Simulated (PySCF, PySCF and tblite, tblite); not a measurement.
# C₈H₁₀O: conformers and averaged spectra, part 2 of 4

PySCF and tblite. Atoms count from 0.

## Step 6: Shieldings, conformer 2: wB97X-D/pcSseg-1 in chloroform

What the job is given:

```
{"job": {"xc": "wB97X-D", "basis": "pcSseg-1", "solvent": "chloroform", "kind": "nmr", "pop": false}, "charge": 0, "multiplicity": 1}
C     -3.301598    -0.213886     0.618846
O     -1.909110    -0.178568     0.770374
C     -1.232248    -0.000675    -0.449881
C      0.259139     0.039542    -0.246049
C      1.091870     0.216797    -1.345044
C      2.464235     0.257953    -1.183305
C      3.019356     0.121987     0.078672
C      2.194296    -0.055309     1.175080
C      0.819615    -0.096425     1.014766
H     -3.613143    -1.044598    -0.028082
H     -3.720686    -0.353245     1.613296
H     -3.681594     0.723168     0.190758
H     -1.484172    -0.823123    -1.143143
H     -1.560471     0.939264    -0.928581
H      0.659810     0.322603    -2.330562
H      3.102989     0.396385    -2.043563
H      4.091644     0.154481     0.204738
H      2.621800    -0.162837     2.161366
H      0.168465    -0.234264     1.862849
```

The program printed:

```text
coarse grid: 15976 points
cycle   1  E = -385.7625507105  dE =  1.846e+00  |g| = 5.815e-01  |ddm| = 4.072e+00
cycle   2  E = -385.7671884628  dE = -4.638e-03  |g| = 6.232e-01  |ddm| = 9.668e-01
cycle   3  E = -385.8317257965  dE = -6.454e-02  |g| = 5.279e-02  |ddm| = 4.487e-01
cycle   4  E = -385.8322856689  dE = -5.599e-04  |g| = 2.120e-02  |ddm| = 7.425e-02
cycle   5  E = -385.8323953114  dE = -1.096e-04  |g| = 4.227e-03  |ddm| = 2.939e-02
cycle   6  E = -385.8324001963  dE = -4.885e-06  |g| = 8.739e-04  |ddm| = 5.258e-03
final grid: 154592 points
cycle   7  E = -385.9012177223  dE = -1.807e-04  |g| = 3.331e-03  |ddm| = 6.162e-02
cycle   8  E = -385.9012207813  dE = -3.059e-06  |g| = 1.819e-03  |ddm| = 9.334e-03
cycle   9  E = -385.9012214061  dE = -6.248e-07  |g| = 7.350e-04  |ddm| = 2.321e-03
cycle  10  E = -385.9012215195  dE = -1.134e-07  |g| = 2.598e-04  |ddm| = 1.112e-03
cycle  11  E = -385.9012215330  dE = -1.355e-08  |g| = 3.881e-05  |ddm| = 2.801e-04
cycle  12  E = -385.9012215336  dE = -6.331e-10  |g| = 1.681e-05  |ddm| = 1.183e-04
converged SCF energy = -385.9012215336

GIAO shielding tensors (ppm)
atom      isotropic    diamagn.    paramagn.     s11        s22        s33       span
  0 C      125.826     240.912    -115.085     96.016     97.933    183.530     87.513
  1 O      326.876     400.264     -73.388    301.341    326.638    352.647     51.306
  2 C      110.472     245.906    -135.434     78.900     91.987    160.528     81.629
  3 C       39.555     260.938    -221.383    -63.381     14.808    167.237    230.618
  4 C       56.188     250.958    -194.770    -50.174     42.672    176.065    226.239
  5 C       52.361     254.268    -201.907    -61.026     38.185    179.924    240.949
  6 C       54.355     254.420    -200.065    -56.478     40.086    179.457    235.936
  7 C       51.639     254.526    -202.887    -62.222     37.172    179.968    242.190
  8 C       56.547     250.069    -193.521    -53.313     36.707    186.248    239.561
  9 H       28.147      27.538       0.608     24.754     25.344     34.343      9.589
 10 H       27.694      27.408       0.286     23.308     25.588     34.184     10.876
 11 H       28.148      27.559       0.589     24.749     25.357     34.339      9.590
 12 H       26.989      31.766      -4.777     22.149     27.550     31.268      9.119
 13 H       27.002      31.801      -4.799     22.138     27.568     31.299      9.161
 14 H       24.269      32.694      -8.425     20.332     23.628     28.848      8.516
 15 H       24.035      29.562      -5.527     20.597     24.629     26.879      6.281
 16 H       24.181      29.066      -4.885     20.794     25.001     26.747      5.954
 17 H       24.012      30.396      -6.384     20.518     24.401     27.117      6.598
 18 H       23.893      33.874      -9.981     18.937     22.560     30.183     11.246
```

Run time: 24 s. Hardware: 1 thread of AMD EPYC 9R45, shared host; peak memory 1.1 GiB.

This run: HOMO -8.77 eV, LUMO 1.54 eV; dipole 1.93 D.

## Step 7: Single-point energy, conformer 2: B3LYP/def2-SVP in chloroform

Changed since step 6:

```diff
@@ -1,2 +1,2 @@
-{"job": {"xc": "wB97X-D", "basis": "pcSseg-1", "solvent": "chloroform", "kind": "nmr", "pop": false}, "charge": 0, "multiplicity": 1}
+{"job": {"xc": "B3LYP", "basis": "def2-SVP", "solvent": "chloroform", "kind": "sp"}, "charge": 0, "multiplicity": 1}
 C     -3.301598    -0.213886     0.618846
```

The program printed:

```text
coarse grid: 15976 points
cycle   1  E = -385.6382457672  dE =  1.310e+00  |g| = 6.073e-01  |ddm| = 5.378e+00
cycle   2  E = -385.5746807028  dE =  6.357e-02  |g| = 8.529e-01  |ddm| = 1.680e+00
cycle   3  E = -385.7187917522  dE = -1.441e-01  |g| = 1.001e-01  |ddm| = 1.002e+00
cycle   4  E = -385.7207461933  dE = -1.954e-03  |g| = 3.222e-02  |ddm| = 1.261e-01
cycle   5  E = -385.7209974353  dE = -2.512e-04  |g| = 7.405e-03  |ddm| = 4.589e-02
cycle   6  E = -385.7210071556  dE = -9.720e-06  |g| = 4.155e-03  |ddm| = 1.163e-02
cycle   7  E = -385.7210119316  dE = -4.776e-06  |g| = 4.599e-04  |ddm| = 4.691e-03
final grid: 154592 points
cycle   8  E = -385.8024033795  dE = -4.791e-05  |g| = 6.072e-03  |ddm| = 5.828e-02
cycle   9  E = -385.8024011530  dE =  2.226e-06  |g| = 7.074e-03  |ddm| = 1.381e-02
cycle  10  E = -385.8024129107  dE = -1.176e-05  |g| = 9.655e-04  |ddm| = 7.147e-03
cycle  11  E = -385.8024130963  dE = -1.856e-07  |g| = 1.297e-04  |ddm| = 1.130e-03
cycle  12  E = -385.8024130993  dE = -3.007e-09  |g| = 4.219e-05  |ddm| = 1.871e-04
cycle  13  E = -385.8024130997  dE = -3.521e-10  |g| = 2.034e-05  |ddm| = 6.103e-05
converged SCF energy = -385.8024130997
```

Wall time 6.9 s (1 thread of AMD EPYC 9R45, shared host); peak memory 0.79 GiB.

Key values: HOMO -6.63 eV, LUMO -0.19 eV; dipole 1.75 D.

## Step 8: Shieldings, conformer 3: wB97X-D/pcSseg-1 in chloroform

What the job is given:

```
{"job": {"xc": "wB97X-D", "basis": "pcSseg-1", "solvent": "chloroform", "kind": "nmr", "pop": false}, "charge": 0, "multiplicity": 1}
C     -3.285996    -0.063409    -0.338509
O     -1.896119    -0.216238    -0.428014
C     -1.205599     0.359548     0.664476
C      0.269018     0.138404     0.463365
C      0.877480    -1.015870     0.937545
C      2.227376    -1.234591     0.726778
C      2.982167    -0.301900     0.036263
C      2.380966     0.848460    -0.444954
C      1.030998     1.066333    -0.233510
H     -3.685744    -0.550025     0.561096
H     -3.571783     0.996652    -0.317478
H     -3.708385    -0.535097    -1.223466
H     -1.429233     1.437456     0.719964
H     -1.540133    -0.108106     1.604944
H      0.289289    -1.746603     1.473358
H      2.691599    -2.135037     1.101974
H      4.036173    -0.471839    -0.128071
H      2.965216     1.578049    -0.986648
H      0.562908     1.963067    -0.612751
```

The program printed:

```text
coarse grid: 15976 points
cycle   1  E = -385.7608620883  dE =  1.831e+00  |g| = 5.888e-01  |ddm| = 4.047e+00
cycle   2  E = -385.7638506313  dE = -2.989e-03  |g| = 6.397e-01  |ddm| = 1.003e+00
cycle   3  E = -385.8315310832  dE = -6.768e-02  |g| = 5.119e-02  |ddm| = 4.848e-01
cycle   4  E = -385.8320792921  dE = -5.482e-04  |g| = 1.997e-02  |ddm| = 7.034e-02
cycle   5  E = -385.8321760580  dE = -9.677e-05  |g| = 4.159e-03  |ddm| = 2.889e-02
cycle   6  E = -385.8321807440  dE = -4.686e-06  |g| = 7.599e-04  |ddm| = 4.856e-03
final grid: 154592 points
cycle   7  E = -385.9007753397  dE = -2.079e-04  |g| = 5.240e-03  |ddm| = 5.861e-02
cycle   8  E = -385.9007780759  dE = -2.736e-06  |g| = 4.838e-03  |ddm| = 9.974e-03
cycle   9  E = -385.9007819536  dE = -3.878e-06  |g| = 7.676e-04  |ddm| = 3.682e-03
cycle  10  E = -385.9007820773  dE = -1.237e-07  |g| = 2.833e-04  |ddm| = 1.469e-03
cycle  11  E = -385.9007820970  dE = -1.971e-08  |g| = 3.984e-05  |ddm| = 3.254e-04
cycle  12  E = -385.9007820978  dE = -7.456e-10  |g| = 1.500e-05  |ddm| = 1.268e-04
converged SCF energy = -385.9007820978

GIAO shielding tensors (ppm)
atom      isotropic    diamagn.    paramagn.     s11        s22        s33       span
  0 C      125.483     241.069    -115.586     93.448     99.565    183.436     89.988
  1 O      304.719     402.633     -97.914    271.698    310.863    331.595     59.897
  2 C      107.038     244.925    -137.887     87.083     94.068    139.961     52.879
  3 C       41.476     259.988    -218.512    -61.888      8.756    177.560    239.448
  4 C       49.220     251.267    -202.047    -59.211     38.371    168.501    227.712
  5 C       51.737     254.560    -202.823    -60.898     37.045    179.064    239.963
  6 C       51.945     254.528    -202.583    -61.228     36.104    180.960    242.188
  7 C       51.739     254.536    -202.797    -60.885     37.057    179.046    239.931
  8 C       49.256     251.532    -202.275    -59.107     38.568    168.308    227.414
  9 H       28.218      27.657       0.561     23.987     26.303     34.363     10.376
 10 H       28.224      27.795       0.430     23.998     26.307     34.367     10.369
 11 H       27.837      27.810       0.026     24.063     24.947     34.499     10.436
 12 H       27.421      31.931      -4.509     24.227     27.322     30.716      6.489
 13 H       27.410      31.839      -4.430     24.244     27.313     30.672      6.428
 14 H       23.972      33.161      -9.189     20.226     23.049     28.642      8.416
 15 H       24.004      29.890      -5.886     20.579     24.465     26.967      6.388
 16 H       24.027      29.062      -5.035     20.723     24.661     26.697      5.974
 17 H       24.006      30.131      -6.125     20.582     24.469     26.967      6.385
 18 H       23.977      33.372      -9.395     20.236     23.066     28.628      8.392
```

It took 25 s on 1 thread of AMD EPYC 9R45, shared host; peak memory 1.1 GiB.

Key values: HOMO -9.10 eV, LUMO 1.42 eV; dipole 1.51 D.

## Step 9: Single-point energy, conformer 3: B3LYP/def2-SVP in chloroform

Changed since step 8:

```diff
@@ -1,2 +1,2 @@
-{"job": {"xc": "wB97X-D", "basis": "pcSseg-1", "solvent": "chloroform", "kind": "nmr", "pop": false}, "charge": 0, "multiplicity": 1}
+{"job": {"xc": "B3LYP", "basis": "def2-SVP", "solvent": "chloroform", "kind": "sp"}, "charge": 0, "multiplicity": 1}
 C     -3.285996    -0.063409    -0.338509
```

The program printed:

```text
coarse grid: 15976 points
cycle   1  E = -385.6343331635  dE =  1.299e+00  |g| = 6.164e-01  |ddm| = 5.398e+00
cycle   2  E = -385.5664450935  dE =  6.789e-02  |g| = 8.728e-01  |ddm| = 1.780e+00
cycle   3  E = -385.7167023614  dE = -1.503e-01  |g| = 9.839e-02  |ddm| = 1.089e+00
cycle   4  E = -385.7185783951  dE = -1.876e-03  |g| = 3.190e-02  |ddm| = 1.242e-01
cycle   5  E = -385.7188289184  dE = -2.505e-04  |g| = 4.880e-03  |ddm| = 4.322e-02
cycle   6  E = -385.7188334110  dE = -4.493e-06  |g| = 1.781e-03  |ddm| = 6.736e-03
final grid: 154592 points
cycle   7  E = -385.8014116302  dE = -4.476e-05  |g| = 6.423e-03  |ddm| = 4.702e-02
cycle   8  E = -385.8014071144  dE =  4.516e-06  |g| = 8.073e-03  |ddm| = 1.440e-02
cycle   9  E = -385.8014218960  dE = -1.478e-05  |g| = 1.069e-03  |ddm| = 7.990e-03
cycle  10  E = -385.8014221479  dE = -2.519e-07  |g| = 1.373e-04  |ddm| = 1.309e-03
cycle  11  E = -385.8014221508  dE = -2.870e-09  |g| = 7.754e-05  |ddm| = 2.341e-04
cycle  12  E = -385.8014221523  dE = -1.522e-09  |g| = 2.243e-05  |ddm| = 9.839e-05
cycle  13  E = -385.8014221524  dE = -1.262e-10  |g| = 5.957e-06  |ddm| = 2.898e-05
converged SCF energy = -385.8014221524
```

Wall time 7.3 s (1 thread of AMD EPYC 9R45, shared host); peak memory 0.8 GiB.

This run: HOMO -6.90 eV, LUMO -0.32 eV; dipole 1.29 D.

## Step 10: Couplings, conformer 1: B3LYP/6-31G*+pcJ-1

What the job is given:

```
{"job": {"xc": "B3LYP", "basis": {"default": "6-31G*", "H": "pcJ-1"}, "nuclei": ["H", "F", "P", "Si", "B"], "kind": "j"}, "charge": 0, "multiplicity": 1}
C      2.556398     0.074962     0.526517
O      2.215171    -0.912179    -0.413356
C      1.288129    -0.464917    -1.379250
C     -0.080652    -0.179374    -0.808556
C     -0.665067    -1.096735     0.056470
C     -1.913101    -0.851457     0.598599
C     -2.592894     0.311643     0.276583
C     -2.017065     1.229160    -0.584975
C     -0.763766     0.987268    -1.121254
H      3.277481    -0.378730     1.203337
H      3.012602     0.945096     0.036785
H      1.681687     0.411044     1.095723
H      1.675322     0.430153    -1.890969
H      1.222692    -1.281211    -2.106624
H     -0.124065    -1.998280     0.304225
H     -2.357788    -1.569102     1.272430
H     -3.568793     0.503262     0.697797
H     -2.542059     2.139387    -0.835662
H     -0.314038     1.709258    -1.788699
```

The program printed:

```text
coarse grid: 15976 points
cycle   1  E = -386.0636398947  dE =  1.387e+00  |g| = 6.486e-01  |ddm| = 4.066e+00
cycle   2  E = -385.9832840024  dE =  8.036e-02  |g| = 9.265e-01  |ddm| = 1.571e+00
cycle   3  E = -386.1565793301  dE = -1.733e-01  |g| = 1.239e-01  |ddm| = 1.006e+00
cycle   4  E = -386.1596103091  dE = -3.031e-03  |g| = 3.979e-02  |ddm| = 1.509e-01
cycle   5  E = -386.1599585909  dE = -3.483e-04  |g| = 1.397e-02  |ddm| = 5.109e-02
cycle   6  E = -386.1600032241  dE = -4.463e-05  |g| = 6.141e-03  |ddm| = 1.942e-02
cycle   7  E = -386.1600138580  dE = -1.063e-05  |g| = 6.567e-04  |ddm| = 6.497e-03
cycle   8  E = -386.1600139599  dE = -1.019e-07  |g| = 1.740e-04  |ddm| = 7.751e-04
final grid: 154592 points
cycle   9  E = -386.0865722027  dE = -4.717e-05  |g| = 7.431e-03  |ddm| = 3.230e-02
cycle  10  E = -386.0865689086  dE =  3.294e-06  |g| = 8.472e-03  |ddm| = 1.469e-02
cycle  11  E = -386.0865866846  dE = -1.778e-05  |g| = 1.180e-03  |ddm| = 8.177e-03
cycle  12  E = -386.0865869494  dE = -2.648e-07  |g| = 2.564e-04  |ddm| = 1.245e-03
cycle  13  E = -386.0865869614  dE = -1.201e-08  |g| = 9.198e-05  |ddm| = 2.920e-04
cycle  14  E = -386.0865869633  dE = -1.917e-09  |g| = 4.118e-05  |ddm| = 1.325e-04
cycle  15  E = -386.0865869638  dE = -4.658e-10  |g| = 6.322e-06  |ddm| = 4.633e-05
converged SCF energy = -386.0865869638

Indirect spin-spin couplings (Hz)
  i      j    bonds     total        FC       PSO       DSO        SD
  9 H   10 H    2    -11.898   -11.300     1.939    -2.537         -
  9 H   11 H    2    -11.737   -11.182     1.864    -2.418         -
  9 H   12 H    4     -0.971    -0.383     1.208    -1.796         -
  9 H   15 H    7     -0.169    -0.006     0.358    -0.521         -
  9 H   16 H    8     -0.234     0.009     0.491    -0.734         -
  9 H   17 H    7     -0.271    -0.001     0.563    -0.833         -
  9 H   18 H    6     -0.261     0.039     0.672    -0.972         -
 10 H   11 H    2     -8.916    -8.461     1.726    -2.181         -
 10 H   12 H    4      0.759     0.202    -1.168     1.725         -
 10 H   13 H    4     -0.839    -0.302     1.175    -1.712         -
 10 H   14 H    6     -0.348    -0.016     0.787    -1.119         -
 10 H   15 H    7     -0.284    -0.002     0.602    -0.884         -
 10 H   16 H    8     -0.233     0.013     0.485    -0.731         -
 10 H   18 H    6      0.158     0.007    -0.299     0.450         -
 11 H   12 H    4      0.630     0.768     0.344    -0.482         -
 11 H   13 H    4     -1.324    -0.693     1.352    -1.984         -
 11 H   14 H    6      0.319     0.077    -0.505     0.747         -
 12 H   13 H    2    -13.280   -12.983     1.524    -1.821         -
 12 H   14 H    4     -0.691    -0.168     1.159    -1.682         -
 12 H   16 H    6     -0.515    -0.141     0.728    -1.102         -
 12 H   17 H    5     -0.175     0.024     0.470    -0.669         -
 12 H   18 H    4      0.245    -0.482    -1.433     2.160         -
 13 H   14 H    4     -0.971    -1.182    -0.362     0.574         -
 13 H   16 H    6     -1.338    -0.976     0.701    -1.064         -
 13 H   17 H    5      0.196     0.547     0.726    -1.077         -
 13 H   18 H    4     -1.194    -1.036     0.479    -0.637         -
 14 H   15 H    3      8.824     8.995     0.090    -0.261         -
 14 H   16 H    4      0.497     1.135     1.161    -1.799         -
 14 H   18 H    4      0.983     1.653     1.230    -1.900         -
 15 H   16 H    3      8.346     8.565     0.212    -0.431         -
 15 H   17 H    4      0.451     1.116     1.213    -1.878         -
 16 H   17 H    3      8.488     8.717     0.207    -0.435         -
 16 H   18 H    4      0.383     1.032     1.180    -1.829         -
 17 H   18 H    3      8.520     8.705     0.116    -0.302         -
```

Wall time 25 s (1 thread of AMD EPYC 9R45, shared host); peak memory 1.1 GiB.

This run: HOMO -6.66 eV, LUMO -0.09 eV; dipole 1.14 D.

## Step 11: Couplings, conformer 2: B3LYP/6-31G*+pcJ-1

What the job is given:

```
{"job": {"xc": "B3LYP", "basis": {"default": "6-31G*", "H": "pcJ-1"}, "nuclei": ["H", "F", "P", "Si", "B"], "kind": "j"}, "charge": 0, "multiplicity": 1}
C     -3.301598    -0.213886     0.618846
O     -1.909110    -0.178568     0.770374
C     -1.232248    -0.000675    -0.449881
C      0.259139     0.039542    -0.246049
C      1.091870     0.216797    -1.345044
C      2.464235     0.257953    -1.183305
C      3.019356     0.121987     0.078672
C      2.194296    -0.055309     1.175080
C      0.819615    -0.096425     1.014766
H     -3.613143    -1.044598    -0.028082
H     -3.720686    -0.353245     1.613296
H     -3.681594     0.723168     0.190758
H     -1.484172    -0.823123    -1.143143
H     -1.560471     0.939264    -0.928581
H      0.659810     0.322603    -2.330562
H      3.102989     0.396385    -2.043563
H      4.091644     0.154481     0.204738
H      2.621800    -0.162837     2.161366
H      0.168465    -0.234264     1.862849
```

The program printed:

```text
coarse grid: 15976 points
cycle   1  E = -386.0607391224  dE =  1.401e+00  |g| = 6.546e-01  |ddm| = 4.081e+00
cycle   2  E = -385.9706493844  dE =  9.009e-02  |g| = 9.516e-01  |ddm| = 1.590e+00
cycle   3  E = -386.1562947494  dE = -1.856e-01  |g| = 1.219e-01  |ddm| = 1.017e+00
cycle   4  E = -386.1592175174  dE = -2.923e-03  |g| = 4.008e-02  |ddm| = 1.412e-01
cycle   5  E = -386.1595638285  dE = -3.463e-04  |g| = 1.572e-02  |ddm| = 5.061e-02
cycle   6  E = -386.1596275846  dE = -6.376e-05  |g| = 5.263e-03  |ddm| = 2.017e-02
cycle   7  E = -386.1596352806  dE = -7.696e-06  |g| = 5.971e-04  |ddm| = 5.748e-03
final grid: 154592 points
cycle   8  E = -386.0860395141  dE = -4.448e-05  |g| = 7.140e-03  |ddm| = 3.523e-02
cycle   9  E = -386.0860373004  dE =  2.214e-06  |g| = 7.885e-03  |ddm| = 1.426e-02
cycle  10  E = -386.0860531477  dE = -1.585e-05  |g| = 8.369e-04  |ddm| = 7.511e-03
cycle  11  E = -386.0860532754  dE = -1.278e-07  |g| = 2.444e-04  |ddm| = 8.899e-04
cycle  12  E = -386.0860532869  dE = -1.142e-08  |g| = 5.660e-05  |ddm| = 2.378e-04
cycle  13  E = -386.0860532874  dE = -5.562e-10  |g| = 3.118e-05  |ddm| = 8.051e-05
converged SCF energy = -386.0860532874

Indirect spin-spin couplings (Hz)
  i      j    bonds     total        FC       PSO       DSO        SD
  9 H   10 H    2    -11.836   -11.211     1.999    -2.624         -
  9 H   11 H    2     -8.888    -8.361     1.896    -2.423         -
  9 H   12 H    4      0.773     0.270    -1.094     1.596         -
  9 H   13 H    4      0.699     0.863     0.463    -0.628         -
  9 H   15 H    7     -0.204    -0.011     0.411    -0.604         -
  9 H   16 H    8     -0.227     0.003     0.463    -0.693         -
  9 H   17 H    7     -0.225    -0.007     0.478    -0.697         -
  9 H   18 H    6     -0.178     0.036     0.525    -0.738         -
 10 H   11 H    2    -11.841   -11.216     1.999    -2.623         -
 10 H   12 H    4     -1.004    -0.408     1.226    -1.822         -
 10 H   13 H    4     -0.993    -0.397     1.226    -1.822         -
 10 H   14 H    6     -0.205     0.063     0.642    -0.910         -
 10 H   15 H    7     -0.218     0.030     0.520    -0.768         -
 10 H   16 H    8     -0.211     0.010     0.447    -0.669         -
 11 H   12 H    4      0.694     0.864     0.475    -0.644         -
 11 H   13 H    4      0.775     0.267    -1.105     1.613         -
 11 H   15 H    7     -0.203    -0.010     0.409    -0.602         -
 11 H   16 H    8     -0.227     0.003     0.461    -0.691         -
 11 H   17 H    7     -0.225    -0.007     0.478    -0.696         -
 11 H   18 H    6     -0.178     0.036     0.526    -0.740         -
 12 H   13 H    2    -14.440   -14.307     1.443    -1.577         -
 12 H   14 H    4     -0.728    -1.106    -0.653     1.031         -
 12 H   15 H    5      0.179     0.422     0.529    -0.772         -
 12 H   16 H    6     -1.369    -1.010     0.687    -1.047         -
 12 H   17 H    5      0.236     0.625     0.779    -1.168         -
 12 H   18 H    4     -1.707    -1.361     0.786    -1.131         -
 13 H   14 H    4     -0.710    -1.095    -0.669     1.054         -
 13 H   15 H    5      0.175     0.417     0.527    -0.769         -
 13 H   16 H    6     -1.360    -1.000     0.687    -1.046         -
 13 H   17 H    5      0.235     0.626     0.781    -1.172         -
 13 H   18 H    4     -1.702    -1.351     0.797    -1.149         -
 14 H   15 H    3      8.730     8.934     0.124    -0.327         -
 14 H   16 H    4      0.347     1.001     1.189    -1.842         -
 14 H   18 H    4      1.016     1.686     1.230    -1.900         -
 15 H   16 H    3      8.371     8.595     0.220    -0.443         -
 15 H   17 H    4      0.466     1.133     1.219    -1.886         -
 16 H   17 H    3      8.397     8.627     0.210    -0.441         -
 16 H   18 H    4      0.521     1.152     1.160    -1.791         -
 17 H   18 H    3      8.950     9.092     0.103    -0.245         -
```

Wall time 23 s (1 thread of AMD EPYC 9R45, shared host); peak memory 1.1 GiB.

In short: HOMO -6.40 eV, LUMO 0.11 eV; dipole 1.29 D.

[end of part 2 of 4]
